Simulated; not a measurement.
# MnInF3: the cost of one run

Method: DFT PBE+U, scalar-relativistic, plane waves, PAW.

## (1) Starting point

It takes space group P1 (No. 1, triclinic). Conventional cell: a = 4.309 Å, b = 4.311 Å, c = 4.313 Å, α = 89.80°, β = 89.53°, γ = 89.93°. Around Mn (site symmetry 1) lie 6 F at 2.15 to 2.16 Å. In (site symmetry 1) has 12 F at 2.97 to 3.14 Å as nearest neighbours. Around F (site symmetry 1) lie 2 Mn at 2.15 to 2.16 Å and 4 In at 2.97 to 3.10 Å. Around F (site symmetry 1) lie 2 Mn at 2.15 to 2.16 Å and 4 In at 2.97 to 3.14 Å. F (site symmetry 1) has 2 Mn at 2.15 to 2.16 Å and 4 In at 3.01 to 3.08 Å as nearest neighbours.

Cell or atoms stand a little off a more symmetric structure (Pm-3m at a tolerance of 0.3 Å), so results at this geometry aren't those of that ideal crystal.

As a file:

```cif
data_structure
_symmetry_space_group_name_H-M 'P 1'
_symmetry_Int_Tables_number 1
_cell_length_a 4.3091
_cell_length_b 4.3111
_cell_length_c 4.3132
_cell_angle_alpha 89.800
_cell_angle_beta 89.525
_cell_angle_gamma 89.930
_cell_volume 80.12
loop_
_atom_site_label
_atom_site_type_symbol
_atom_site_fract_x
_atom_site_fract_y
_atom_site_fract_z
_atom_site_occupancy
Mn1 Mn 0.48748 0.49851 0.49494 1
In1 In 0.99604 0.99647 0.99061 1
F1 F 0.48276 0.99927 0.49929 1
F2 F 0.98660 0.50556 0.50859 1
F3 F 0.48712 0.50018 0.99657 1
```

The structure comes from the Materials Project (structure only).

## (2) Self-consistent density

Contents of input.yaml:

```yaml
crystal:
  lattice:
    - [4.309147, 0.0, 0.0]
    - [0.005271, 4.311108, 0.0]
    - [0.03572, 0.015022, 4.313047]
  atoms:
    - { symbol: Mn, position: [0.487477, 0.49851, 0.494937], spin: 4.0 }
    - { symbol: In, position: [0.996044, 0.996466, 0.990614] }
    - { symbol: F, position: [0.482761, 0.999274, 0.49929] }
    - { symbol: F, position: [0.9866, 0.505561, 0.508586] }
    - { symbol: F, position: [0.487118, 0.500184, 0.996575] }
magnetization:
  spin_polarized: true
basis:
  ecutwfc: 420
  fft_grid_basis: typed
kpoints:
  mp_grid: { grid: [6, 6, 6] }
hamiltonian:
  xc: pbe
  hubbard: { sites: [{ species: Mn, l: d, u_eff: 3.9 }] }
  pseudopotentials: { kind: paw }
scf:
  occupations: { method: gaussian, width: 0.05 }
output:
  forces: true
  stress: true
  eigenvalues: true
  bader: true
  write_density: true
  volumetric_format: npy
  populations: true
  elf: true
```

Run with:

```sh
$ dft run input.yaml --threads 2 --pin off --max-ram 4096MiB --backend cpu --events-out ev --progress --plain --runs-dir out
```

**Question.** How long does this run take on 2 threads of Intel Xeon at 2.50GHz (Skylake/Cascade Lake), shared host, and how much memory does it need?

About 2.5 min, with a peak of 0.79 GiB.
